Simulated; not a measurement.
# EuCuBi: the cost of one run

Program: an electronic-structure code. Level of theory: DFT PBE+U (U_eff = 6 eV on Eu 4f), scalar-relativistic, plane waves, PAW. These are calculated values, not measurements.

## 1. The starting structure

Symmetry: P6_3/mmc, No. 194, hexagonal system. Conventional cell: a = 4.681 Å, b = 4.681 Å, c = 8.685 Å, α = 90.00°, β = 90.00°, γ = 120.00°. Eu (site symmetry -3m) is surrounded by 6 Cu at 3.47 Å and 6 Bi at 3.47 Å. Cu (site symmetry -6m2) is surrounded by 3 Bi at 2.70 Å. Bi (site symmetry -6m2) is surrounded by 3 Cu at 2.70 Å.

Structure file:

```
Eu Cu Bi
1.0
     4.68073    0.00000    0.00000
    -2.34036    4.05363    0.00000
     0.00000    0.00000    8.68462
Eu Cu Bi
2 2 2
Direct
  0.00000 0.00000 0.50000
  0.00000 0.00000 0.00000
  0.33333 0.66667 0.75000
  0.66667 0.33333 0.25000
  0.66667 0.33333 0.75000
  0.33333 0.66667 0.25000
```

An earlier run at PBE+U (U_eff = 6 eV on Eu 4f) left this cell at 27.464 Å³/atom and -0.03 GPa (4×4×2 mesh).

## 2. Antiferromagnetic, in the cell as typed

input.yaml

```yaml
crystal:
  lattice:
    - [4.6807256636, 0.0, 0.0]
    - [-2.3403628318, 4.0536273328, 0.0]
    - [0.0, 0.0, 8.684621371]
  atoms:
    - { symbol: Eu, position: [0.0, 0.0, 0.5], spin: 7.0 }
    - { symbol: Eu, position: [0.0, 0.0, 0.0], spin: -7.0 }
    - { symbol: Cu, position: [0.3333333333, 0.6666666667, 0.75] }
    - { symbol: Cu, position: [0.6666666667, 0.3333333333, 0.25] }
    - { symbol: Bi, position: [0.6666666667, 0.3333333333, 0.75] }
    - { symbol: Bi, position: [0.3333333333, 0.6666666667, 0.25] }
basis:
  ecutwfc: 300
  ecutrho_ratio: 4
kpoints:
  mp_grid: { grid: [4, 4, 2] }
hamiltonian:
  xc: pbe
  hubbard: { sites: [{ species: Eu, l: f, u_eff: 6.0 }] }
scf:
  occupations: { method: gaussian, width: 0.05 }
output:
  forces: true
  stress: true
  eigenvalues: true
  populations: true
  hubbard: { sites: [{ species: Eu, l: f }] }
magnetization:
  spin_polarized: true
```

Run with:

```bash
dft run input.yaml --threads 2 --pin off --max-ram 5120MiB --backend cpu --events-out ev --progress --plain --runs-dir out
```

What time and memory should one allow on 2 threads of Arm Neoverse V1, shared host?

About 16 s, with a peak of 0.5 GiB.
